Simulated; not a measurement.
# CuSn: one candidate of a structure search

Where does this trial cell of CuSn go when cell and atoms are let free?

Method: DFT PBE, scalar-relativistic, plane waves, PAW.

**1. The system as given**

Symmetry: P-6m2, No. 187, hexagonal system. The conventional cell has a = 3.098 Å, b = 3.098 Å, c = 4.915 Å, α = 90.00°, β = 90.00°, γ = 120.00°. Around Cu (site symmetry -6m2) lie 6 Sn at 3.04 Å and 6 Cu at 3.10 Å. Around Sn (site symmetry -6m2) lie 6 Cu at 3.04 Å and 6 Sn at 3.10 Å.

As a file:

```
Cu Sn
1.0
     3.09792    0.00000    0.00000
    -1.54896    2.68288    0.00000
     0.00000    0.00000    4.91466
Cu Sn
1 1
Direct
  0.66667 0.33333 0.50000
  0.33333 0.66667 0.00000
```


**2. A first look at the guess**

File input.yaml:

```yaml
crystal:
  lattice:
    - [3.09791825, 0.0, 0.0]
    - [-1.54895913, 2.68287591, 0.0]
    - [0.0, 0.0, 4.91466326]
  atoms:
    - { symbol: Cu, position: [0.66666667, 0.33333333, 0.5] }
    - { symbol: Sn, position: [0.33333333, 0.66666667, 0.0] }
basis:
  ecutwfc: 420
kpoints:
  mp_grid: { grid: [6, 6, 4] }
hamiltonian:
  xc: pbe
scf:
  occupations: { method: gaussian, width: 0.1 }
  lower_state_search: "off"
output:
  forces: true
  stress: true
  eigenvalues: true
```

On the command line:

```console
$ dft run input.yaml --threads 1 --pin off --max-ram 2560MiB --backend cpu --events-out ev --progress --plain --runs-dir out
```

What it wrote:

```text
[... 31 lines left out ...]
SCF 1 converged in 6 iterations: F = -12648.737389 eV  dr2 = 4.06e-9
SCF converged after 6 iterations
Free energy (F): -12648.737389 eV
Harris-Foulkes:  -12648.737389 eV  (|F-HF|=9.06e-10)
Internal energy: -12648.732499 eV  (E = F + TS)
E sigma→0 (E₀):  -12648.734944 eV
Entropy (-TS):   -0.004890 eV (-2.445 meV/atom)
Fermi energy:    11.814604 eV
--- Per-component energies (eV) ---
  E_band       = -510.504913
  E_kinetic    = 485.489019
  E_local      = -5754.198659  (includes V_loc(G=0)·N_el)
  E_nonlocal   = 365.345347
  E_hartree    = 2711.012252
  E_xc         = -470.285053
  E_vxc        = -209.048506  (∫ρ·V_xc dr)
  E_paw        = -5806.160152  (= ΣΔE_a)
  E_vpaw       = -820.120476  (= ΣTr[D̂ρ^β])
  E_aug_tail   = 0.000263  (compensation charges beyond the density's cutoff)
  E_ewald      = -4179.935516
  E_smearing   = -0.004890  (= −TS)
  E_closure    = -0.000000  (closes the sum)
  Σ components = -12648.737389   (vs F -12648.737389, Δ=0.00e0)
--- Forces (eV/Å), atoms counted from 1 ---
  atom   1  Cu    -0.00000000    -0.00000000     0.00000000
  atom   2  Sn    -0.00000000    -0.00000000     0.00000000
  max |Σ_I F_I| component: 2.04e-16 eV/Å
--- Stress (GPa, compression-positive) ---
        0.874347      -0.000000       0.000000
       -0.000000       0.874347       0.000000
        0.000000       0.000000      -7.749195
  P = ⅓ Tr σ = -2.0002 GPa (-20.002 kbar)
--- Band table (eV; the first three rows and the last of 21) ---
  k-point 0: bands = ["-100.2312", "-57.7003", "-57.5794", "-57.5794", "-9.7298", "-9.7298", "-9.7104", "-9.4955", "-9.4955", "0.8343", "8.3837", "8.5593", "9.5935", "9.5935", "9.7864", "9.7864", "10.7514", "21.1566", "21.1566", "23.6693", "24.5161"]
  k-point 1: bands = ["-100.2312", "-57.7003", "-57.5795", "-57.5795", "-9.7298", "-9.7298", "-9.7086", "-9.4956", "-9.4956", "1.0441", "6.3971", "9.0871", "9.5987", "9.5987", "9.7813", "9.7813", "13.1960", "21.3028", "21.3028", "22.3923", "23.6530"]
  k-point 2: bands = ["-100.2313", "-57.7004", "-57.5795", "-57.5795", "-9.7299", "-9.7299", "-9.7069", "-9.4957", "-9.4957", "1.3037", "5.3783", "9.1232", "9.6043", "9.6043", "9.7758", "9.7758", "17.2781", "17.6568", "21.4634", "21.4634", "23.6086"]
  k-point 20: bands = ["-100.2308", "-57.6996", "-57.5844", "-57.5844", "-9.6109", "-9.6064", "-9.6048", "-9.6014", "-9.4955", "7.1388", "8.6174", "9.2142", "9.4274", "9.5197", "9.5253", "10.2586", "10.9303", "12.4446", "13.4819", "14.2589", "22.1954"]
```

Run time: 1.1 s. Hardware: 1 thread of Intel Xeon Platinum 8488C (Sapphire Rapids), shared host; peak memory 0.37 GiB.

From the probe: pressure -2.0 GPa, largest force 0.00 eV/Å, gap on this mesh none (metal). The coarse relaxation is skipped.

**3. Final relaxation**

input.yaml, as its differences from that of step 2:

```diff
@@ -11,3 +11,3 @@
 kpoints:
-  mp_grid: { grid: [6, 6, 4] }
+  mp_grid: { grid: [24, 24, 12] }
 hamiltonian:
@@ -16,3 +16,2 @@
   occupations: { method: gaussian, width: 0.1 }
-  lower_state_search: "off"
 output:
@@ -21 +20,6 @@
   eigenvalues: true
+relax:
+  adjacent_minimum: "off"
+  f_tol: 0.01
+  max_steps: 80
+  cell: { stress_tol: 0.05 }
```

On the command line:

```console
$ dft run input.yaml --threads 1 --pin off --max-ram 2560MiB --backend cpu --events-out ev --progress --plain --runs-dir out
```

What it wrote:

```text
Warning: RAYON_NUM_THREADS=1 ignored (pool sized by the plan → 1); use --threads N
Engine: dft, x86_64-unknown-linux-gnu
Pseudopotentials: kind: paw
Pseudopotential: Cu, paw, valence charge 19, recommended cutoff 420 eV (normal), Cu.paw
Pseudopotential: Sn, paw, valence charge 14, recommended cutoff 420 eV (normal), Sn.paw
Functional definition: PBE
  parameter kappa = 0.804
  parameter beta = 0.06672455060314922
  exchange = pbe_x(kappa = kappa, mu = beta*pi^2/3)
  correlation = pbe_c(beta = beta)
Crystal: 2 atoms, lattice volume = 40.847 Å³
Basis set: ecut = 420 eV, 785 PW (Γ), exchange–correlation on 48×48×72 points (8 copies of the dense FFT grid, shifted against one another)
Bands: 21, of which v1, the nominal top of the filled ones, is band 17 counted from 1 (16 counted from 0)
Symmetry: 12 space group operations
Space group: P-6m2 (ITA 187), of the structure as read, at distance tolerance 3.4e-5 Å
k-points: 427 of 6912 (time reversal used)
Non-local potential: Cu, projectors of the file, l = 0: 3, l = 1: 2, l = 2: 3, l = 3: 1
Non-local potential: Sn, projectors of the file, l = 0: 2, l = 1: 2, l = 2: 2, l = 3: 2
PAW form: soft (Blöchl's): semilocal exchange-correlation on the pseudo side does not see the compensation charge
PAW one-centre angular grid: Cu, 590 points (default); XC on 64 Gauss nodes
PAW one-centre angular grid: Sn, 590 points (default); XC on 64 Gauss nodes
Initial density: superposition of atomic densities (neutral atoms: chi_scale 0, normalization atom), corrected by the library's trained network
Initial wavefunctions: pseudopotential atomic-orbital guess
Functional: x = pbe(κ = 0.804, μ = 0.2195149727645171), c = pbe(β = 0.06672455060314922)
SCF iter   1: F=—  HF=-12648.670624 eV  |F-HF|=—  |Δ(HF+E_count)|=         —  Δρ=1.66e-3  dr2=1.48e-3  ethr=1.77e-3  ⟨swp⟩=5.4  Hψ=37098  notcnv=0
preconditioner: auto → Kerker (q_TF=auto, 2.633 Å⁻¹)  [metal: Δε(μ)=0.009 eV  Ē_g=15.570 eV  σ=0.100 eV  W_gap=0.05  n_scr=10 (ndim 8)  ℏωp=29.0 eV  f_vac=0.000  D(μ)=0.85/eV (n_scr^D=2)]
SCF iter   2: F=—  HF=-12648.669689 eV  |F-HF|=—  |Δ(HF+E_count)|=   9.35e-4  Δρ=8.91e-4  dr2=5.01e-4  ethr=4.48e-6  ⟨swp⟩=2.0  Hψ=15426  notcnv=0
SCF iter   3: F=—  HF=-12648.669705 eV  |F-HF|=—  |Δ(HF+E_count)|=   1.57e-5  Δρ=6.70e-4  dr2=2.37e-4  ethr=1.52e-6  ⟨swp⟩=2.0  Hψ=11339  notcnv=0
SCF iter   4: F=—  HF=-12648.669662 eV  |F-HF|=—  |Δ(HF+E_count)|=   4.21e-5  Δρ=1.23e-4  dr2=1.12e-5  ethr=7.18e-7  ⟨swp⟩=2.0  Hψ=10858  notcnv=0
SCF iter   5: F=—  HF=-12648.669663 eV  |F-HF|=—  |Δ(HF+E_count)|=   7.93e-7  Δρ=3.94e-5  dr2=6.15e-7  ethr=3.40e-8  ⟨swp⟩=2.0  Hψ=10947  notcnv=0
SCF iter   6: F=-12648.669663 eV  HF=-12648.669663 eV  |F-HF|=6.28e-8  |Δ(HF+E_count)|=   9.70e-8  Δρ=1.17e-5  dr2=7.58e-8  ethr=3.03e-10  ⟨swp⟩=6.7  Hψ=40401  notcnv=0
SCF 1 converged in 6 iterations: F = -12648.669663 eV  dr2 = 7.58e-8
relax step   1: F+E_penalty+E_count = -12648.66966330 eV  Δ(F+E_penalty+E_count) = +0.000e0 eV  max|allowed force component| = 5.089e-17 eV/Å  Δτ_max = 0.0000 Å  P = -1.949 GPa  Ω = 40.847 Å³  (6 SCF iters, dr2 threshold 1.00e-7 eV, accepted)
Crystal: 2 atoms, lattice volume = 39.674 Å³
Basis set: ecut = 420 eV, 783 PW (Γ), exchange–correlation on 48×48×72 points (8 copies of the dense FFT grid, shifted against one another)
Initial density: handed on by an earlier stage of this run
Initial wavefunctions: those handed on with the density
iter 1 solved again at ethr=6.44e-5 eV; its pass at ethr=3.10e-3 eV (dr2=2.13e-2 eV) is discarded
SCF iter   1: F=—  HF=-12648.772328 eV  |F-HF|=—  |Δ(HF+E_count)|=         —  Δρ=8.09e-3  dr2=2.14e-2  ethr=6.44e-5  ⟨swp⟩=1.8  Hψ=55300  notcnv=0
preconditioner: auto → none  [metal: Δε(μ)=0.004 eV  Ē_g=15.692 eV  σ=0.100 eV  W_gap=0.02  n_scr=8 (ndim 8)  ℏωp=29.5 eV  f_vac=0.000  D(μ)=1.07/eV (n_scr^D=2)]
SCF iter   2: F=—  HF=-12648.769269 eV  |F-HF|=—  |Δ(HF+E_count)|=   3.06e-3  Δρ=1.42e-3  dr2=9.97e-4  ethr=6.44e-5  ⟨swp⟩=2.0  Hψ=10704  notcnv=0
SCF iter   3: F=—  HF=-12648.769067 eV  |F-HF|=—  |Δ(HF+E_count)|=   2.02e-4  Δρ=8.62e-4  dr2=2.13e-4  ethr=3.02e-6  ⟨swp⟩=2.0  Hψ=11819  notcnv=0
SCF iter   4: F=—  HF=-12648.769037 eV  |F-HF|=—  |Δ(HF+E_count)|=   2.96e-5  Δρ=1.69e-4  dr2=5.20e-6  ethr=6.44e-7  ⟨swp⟩=2.0  Hψ=11511  notcnv=0
SCF iter   5: F=—  HF=-12648.769043 eV  |F-HF|=—  |Δ(HF+E_count)|=   5.36e-6  Δρ=3.96e-5  dr2=2.74e-7  ethr=1.58e-8  ⟨swp⟩=2.0  Hψ=12965  notcnv=0
SCF iter   6: F=-12648.769043 eV  HF=-12648.769043 eV  |F-HF|=6.29e-10  |Δ(HF+E_count)|=   1.92e-7  Δρ=2.04e-6  dr2=1.70e-9  ethr=6.06e-10  ⟨swp⟩=5.4  Hψ=40351  notcnv=0
SCF 2 converged in 6 iterations: F = -12648.769043 eV  dr2 = 1.70e-9
relax step   2: F+E_penalty+E_count = -12648.76904275 eV  Δ(F+E_penalty+E_count) = -9.938e-2 eV  max|allowed force component| = 1.850e-17 eV/Å  Δτ_max = 0.0000 Å  P = -0.857 GPa  Ω = 39.674 Å³  energy of the carried Pulay correction = +4.245e-4 eV  (6 SCF iters, dr2 threshold 2.00e-7 eV, accepted)
Crystal: 2 atoms, lattice volume = 39.060 Å³
Basis set: ecut = 420 eV, 759 PW (Γ), exchange–correlation on 48×48×72 points (8 copies of the dense FFT grid, shifted against one another)
iter 1 solved again at ethr=3.97e-5 eV; its pass at ethr=3.10e-3 eV (dr2=1.31e-2 eV) is discarded
SCF iter   1: F=—  HF=-12648.873022 eV  |F-HF|=—  |Δ(HF+E_count)|=         —  Δρ=6.60e-3  dr2=1.32e-2  ethr=3.97e-5  ⟨swp⟩=2.0  Hψ=58380  notcnv=0
preconditioner: auto → none  [metal: Δε(μ)=0.012 eV  Ē_g=15.819 eV  σ=0.100 eV  W_gap=0.07  n_scr=8 (ndim 8)  ℏωp=29.7 eV  f_vac=0.000  D(μ)=0.74/eV (n_scr^D=2)]
SCF iter   2: F=—  HF=-12648.871287 eV  |F-HF|=—  |Δ(HF+E_count)|=   1.73e-3  Δρ=1.44e-3  dr2=7.06e-4  ethr=3.97e-5  ⟨swp⟩=2.0  Hψ=11099  notcnv=0
SCF iter   3: F=—  HF=-12648.871174 eV  |F-HF|=—  |Δ(HF+E_count)|=   1.14e-4  Δρ=9.26e-4  dr2=2.15e-4  ethr=2.14e-6  ⟨swp⟩=2.1  Hψ=15350  notcnv=0
SCF iter   4: F=—  HF=-12648.871154 eV  |F-HF|=—  |Δ(HF+E_count)|=   2.01e-5  Δρ=1.38e-4  dr2=3.96e-6  ethr=6.50e-7  ⟨swp⟩=2.0  Hψ=11455  notcnv=0
SCF iter   5: F=—  HF=-12648.871162 eV  |F-HF|=—  |Δ(HF+E_count)|=   7.89e-6  Δρ=3.92e-5  dr2=3.29e-7  ethr=1.20e-8  ⟨swp⟩=2.3  Hψ=15875  notcnv=0
SCF iter   6: F=-12648.871162 eV  HF=-12648.871162 eV  |F-HF|=2.49e-8  |Δ(HF+E_count)|=   6.05e-8  Δρ=8.43e-6  dr2=1.97e-8  ethr=6.06e-10  ⟨swp⟩=6.9  Hψ=45313  notcnv=0
SCF 3 converged in 6 iterations: F = -12648.871162 eV  dr2 = 1.97e-8
relax step   3: F+E_penalty+E_count = -12648.87116159 eV  Δ(F+E_penalty+E_count) = -1.021e-1 eV  max|allowed force component| = 3.238e-17 eV/Å  Δτ_max = 0.0000 Å  P = -0.203 GPa  Ω = 39.060 Å³  energy of the carried Pulay correction = +6.529e-4 eV  (6 SCF iters, dr2 threshold 2.00e-7 eV, accepted)
[... 12 lines left out ...]
relax step   4: F+E_penalty+E_count = -12648.93814769 eV  Δ(F+E_penalty+E_count) = -6.699e-2 eV  max|allowed force component| = 1.388e-17 eV/Å  Δτ_max = 0.0000 Å  P = +0.998 GPa  Ω = 38.626 Å³  energy of the carried Pulay correction = +8.168e-4 eV  (6 SCF iters, dr2 threshold 2.00e-7 eV, accepted)
[... 13 lines left out ...]
relax step   5: F+E_penalty+E_count = -12648.94955325 eV  Δ(F+E_penalty+E_count) = -1.141e-2 eV  max|allowed force component| = 1.388e-17 eV/Å  Δτ_max = 0.0000 Å  P = -0.667 GPa  Ω = 39.795 Å³  energy of the carried Pulay correction = +3.853e-4 eV  (6 SCF iters, dr2 threshold 2.00e-7 eV, accepted)
[... 11 lines left out ...]
relax step   6: F+E_penalty+E_count = -12648.95048116 eV  Δ(F+E_penalty+E_count) = -9.279e-4 eV  max|allowed force component| = 9.252e-18 eV/Å  Δτ_max = 0.0000 Å  P = +0.286 GPa  Ω = 39.323 Å³  energy of the carried Pulay correction = +5.587e-4 eV  (6 SCF iters, dr2 threshold 2.00e-7 eV, accepted)
[... 12 lines left out ...]
relax step   7: F+E_penalty+E_count = -12648.95062199 eV  Δ(F+E_penalty+E_count) = -1.408e-4 eV  max|allowed force component| = 3.701e-17 eV/Å  Δτ_max = 0.0000 Å  P = +0.008 GPa  Ω = 39.457 Å³  energy of the carried Pulay correction = +5.093e-4 eV  (6 SCF iters, dr2 threshold 2.00e-7 eV, accepted)
[... 12 lines left out ...]
relax step   8: F+E_penalty+E_count = -12648.95181765 eV  Δ(F+E_penalty+E_count) = -1.196e-3 eV  max|allowed force component| = 2.776e-17 eV/Å  Δτ_max = 0.0000 Å  P = +0.090 GPa  Ω = 39.457 Å³  stress off target by 1.32e-1 GPa  SCF on the basis re-selected at this cell (its energy is not comparable with the rows above)  (7 SCF iters)
[... 13 lines left out ...]
relax step   9: F+E_penalty+E_count = -12648.95185693 eV  Δ(F+E_penalty+E_count) = -3.929e-5 eV  max|allowed force component| = 2.776e-17 eV/Å  Δτ_max = 0.0000 Å  P = +0.024 GPa  Ω = 39.517 Å³  energy of the carried Pulay correction = -2.274e-5 eV  (6 SCF iters, dr2 threshold 4.38e-8 eV, accepted)
iter 1 solved again at ethr=3.91e-9 eV; its pass at ethr=3.10e-3 eV (dr2=1.29e-6 eV) is discarded
SCF iter   1: F=—  HF=-12648.951878 eV  |F-HF|=—  |Δ(HF+E_count)|=         —  Δρ=3.86e-6  dr2=8.43e-10  ethr=3.91e-9  ⟨swp⟩=4.3  Hψ=66476  notcnv=0
preconditioner: auto → none  [metal: Δε(μ)=0.001 eV  Ē_g=15.865 eV  σ=0.100 eV  W_gap=0.00  n_scr=8 (ndim 8)  ℏωp=29.5 eV  f_vac=0.000  D(μ)=0.82/eV (n_scr^D=2)]
SCF iter   2: F=—  HF=-12648.951880 eV  |F-HF|=—  |Δ(HF+E_count)|=   1.42e-6  Δρ=1.86e-6  dr2=2.80e-10  ethr=2.56e-12  ⟨swp⟩=2.4  Hψ=16424  notcnv=0
SCF iter   3: F=—  HF=-12648.951880 eV  |F-HF|=—  |Δ(HF+E_count)|=  5.28e-10  Δρ=5.48e-7  dr2=4.00e-11  ethr=1.00e-12  ⟨swp⟩=2.0  Hψ=12177  notcnv=0
iter 4 did not close the SCF: its close was put off for the readings that it lacked (scf_convergence_deferred on its scf_iter line)
SCF iter   4: F=-12648.951880 eV  HF=-12648.951880 eV  |F-HF|=0.00e0  |Δ(HF+E_count)|=  1.46e-11  Δρ=1.05e-7  dr2=2.37e-12  ethr=1.00e-12  ⟨swp⟩=1.8  Hψ=10908  notcnv=0
iter 5 did not close the SCF: its close was put off for the readings that it lacked (scf_convergence_deferred on its scf_iter line)
SCF iter   5: F=-12648.951880 eV  HF=-12648.951880 eV  |F-HF|=3.64e-12  |Δ(HF+E_count)|=  3.64e-12  Δρ=4.20e-8  dr2=2.52e-13  ethr=1.00e-12  ⟨swp⟩=1.0  Hψ=8967  notcnv=0
iter 6 did not close the SCF: its close was put off for the readings that it lacked (scf_convergence_deferred on its scf_iter line)
SCF iter   6: F=-12648.951880 eV  HF=-12648.951880 eV  |F-HF|=0.00e0  |Δ(HF+E_count)|=  3.64e-12  Δρ=8.46e-9  dr2=1.66e-14  ethr=1.00e-12  ⟨swp⟩=1.0  Hψ=8967  notcnv=0
iter 7 did not close the SCF: its close was put off for the readings that it lacked (scf_convergence_deferred on its scf_iter line)
SCF iter   7: F=-12648.951880 eV  HF=-12648.951880 eV  |F-HF|=0.00e0  |Δ(HF+E_count)|=  1.82e-12  Δρ=1.21e-9  dr2=7.53e-16  ethr=1.00e-12  ⟨swp⟩=1.0  Hψ=8967  notcnv=0
SCF iter   8: F=-12648.951880 eV  HF=-12648.951880 eV  |F-HF|=7.28e-12  |Δ(HF+E_count)|=  1.82e-12  Δρ=3.89e-10  dr2=6.68e-17  ethr=1.00e-12  ⟨swp⟩=2.4  Hψ=24101  notcnv=0
SCF 10 converged in 8 iterations: F = -12648.951880 eV  dr2 = 6.68e-17
relax step  10: F+E_penalty+E_count = -12648.95187961 eV  Δ(F+E_penalty+E_count) = -2.267e-5 eV  max|allowed force component| = 2.313e-17 eV/Å  Δτ_max = 0.0000 Å  P = +0.024 GPa  Ω = 39.517 Å³  stress off target by 3.72e-2 GPa  SCF on the basis re-selected at this cell (its energy is not comparable with the rows above)  (8 SCF iters)
basis re-selected at this cell: Δ(F+E_penalty+E_count) = -2.267e-5 eV, ΔP = -0.000 GPa vs the last step (what re-selecting the basis moved, of the pressure what is left beyond the Pulay correction that the steps carried, after the strain that the cell walked since its last selection, with what the two solves' SCF thresholds leave and, on support functions, any second-order correction that the steps lacked; it is no measure of the basis error at this ecutwfc). This SCF's stress stands 3.72e-2 GPa from its target on what of the cell is left free (relax.cell.stress_tol is 5.00e-2 GPa) and its largest allowed force component is 2.31e-17 eV/Å (relax.f_tol is 1.00e-2 eV/Å): within both
SCF converged after 8 iterations
Free energy (F): -12648.951880 eV
Harris-Foulkes:  -12648.951880 eV  (|F-HF|=7.28e-12)
Internal energy: -12648.947756 eV  (E = F + TS)
E sigma→0 (E₀):  -12648.949818 eV
Entropy (-TS):   -0.004123 eV (-2.062 meV/atom)
Fermi energy:    12.551302 eV
--- Per-component energies (eV) ---
  E_band       = -500.385628
  E_kinetic    = 486.472786
  E_local      = -5715.221013  (includes V_loc(G=0)·N_el)
  E_nonlocal   = 363.410893
  E_hartree    = 2696.213917
  E_xc         = -470.956406
  E_vxc        = -210.049559  (∫ρ·V_xc dr)
  E_paw        = -5804.757710  (= ΣΔE_a)
  E_vpaw       = -817.426832  (= ΣTr[D̂ρ^β])
  E_aug_tail   = 0.000263  (compensation charges beyond the density's cutoff)
  E_ewald      = -4204.110487
  E_smearing   = -0.004123  (= −TS)
  E_closure    = 0.000000  (closes the sum)
  Σ components = -12648.951880   (vs F -12648.951880, Δ=0.00e0)
--- Forces (eV/Å), atoms counted from 1 ---
  atom   1  Cu     0.00000000    -0.00000000     0.00000000
  atom   2  Sn    -0.00000000    -0.00000000     0.00000000
  max |Σ_I F_I| component: 1.39e-16 eV/Å
--- Stress (GPa, compression-positive) ---
        0.037218      -0.000000       0.000000
       -0.000000       0.037218       0.000000
        0.000000       0.000000      -0.002976
  P = ⅓ Tr σ = 0.0238 GPa (0.238 kbar)
--- Band table (eV; the first three rows and the last of 427) ---
  k-point 0: bands = ["-100.1663", "-57.6244", "-57.5168", "-57.5168", "-9.0114", "-9.0114", "-8.9754", "-8.8817", "-8.8817", "1.5859", "9.0800", "9.5811", "9.5811", "9.7174", "9.7174", "11.0081", "14.1354", "18.7544", "18.7544", "22.1769", "22.1769"]
  k-point 1: bands = ["-100.1663", "-57.6244", "-57.5168", "-57.5168", "-9.0114", "-9.0114", "-8.9736", "-8.8820", "-8.8820", "1.6432", "8.9949", "9.5842", "9.5842", "9.7142", "9.7142", "10.5188", "14.8440", "18.8054", "18.8054", "22.2129", "22.2129"]
  k-point 2: bands = ["-100.1663", "-57.6244", "-57.5168", "-57.5168", "-9.0115", "-9.0115", "-8.9687", "-8.8830", "-8.8830", "1.8116", "8.5745", "9.5931", "9.5931", "9.7053", "9.7053", "9.8628", "16.3245", "18.9512", "18.9512", "22.3190", "22.3190"]
  k-point 426: bands = ["-100.1661", "-57.6242", "-57.5184", "-57.5184", "-8.9505", "-8.9446", "-8.9432", "-8.9372", "-8.8483", "6.7810", "8.5422", "8.9910", "9.6452", "9.7085", "9.9126", "10.8752", "11.9219", "12.2480", "12.9384", "14.1756", "27.5805"]
--- Relaxed structure (8 steps of the walk, 8 accepted, 2 SCFs on fresh bases) ---
  F+E_penalty+E_count = -12648.95187961 eV   max|allowed force component| = 2.313e-17 eV/Å   (the final SCF, on the basis selected at the relaxed cell)
  cell:  # Å, volume = 39.5172 Å³
    - [3.353091086753425, 3.1245306827018307e-9, 0.0]
    - [-1.6765455460826353, 2.903862060769372, 0.0]
    - [0.0, 0.0, 4.058497309892457]
  atoms:
    - { symbol: Cu, position: [0.6666666666666667, 0.3333333333333334, 0.5] }
    - { symbol: Sn, position: [0.3333333333333334, 0.6666666666666667, 0.0] }
```

Run time: 3.9 min. Hardware: 1 thread of Intel Xeon Platinum 8488C (Sapphire Rapids), shared host; peak memory 0.81 GiB.

Relaxation path:

```
step  energy from step 1 (eV/cell)  largest force component (eV/Å)  pressure (GPa)  volume (Å³)
   1                        0.0000                          0.0000           -1.95        40.85
   2                       -0.0994                          0.0000           -0.86        39.67
   3                       -0.2015                          0.0000           -0.20        39.06
   4                       -0.2685                          0.0000            1.00        38.63
   5                       -0.2799                          0.0000           -0.67        39.80
   6                       -0.2808                          0.0000            0.29        39.32
   7                       -0.2810                          0.0000            0.01        39.46
   8                       -0.2822                          0.0000            0.09        39.46
   9                       -0.2822                          0.0000            0.02        39.52
  10                       -0.2822                          0.0000            0.02        39.52
```

Step 1 is the start. Steps 8, 10 each repeat the geometry before them on a plane-wave basis chosen anew, so the energy can jump there without any move.

|  | before | after | change |
| --- | --- | --- | --- |
| a (Å) | 3.098 | 3.353 | +8.2 % |
| b (Å) | 3.098 | 3.353 | +8.2 % |
| c (Å) | 4.915 | 4.058 | -17.4 % |
| volume (Å³/atom) | 20.42 | 19.76 | -3.3 % |
| shortest distance (Å) | 3.039 | 2.805 | -7.7 % |
| space group (0.01 Å) | P-6m2 | P-6m2 | same |

Forces and stress were held to the start's 12 operations: a distortion of lower symmetry was not tested.

(Part 1 of 2 ends here.)
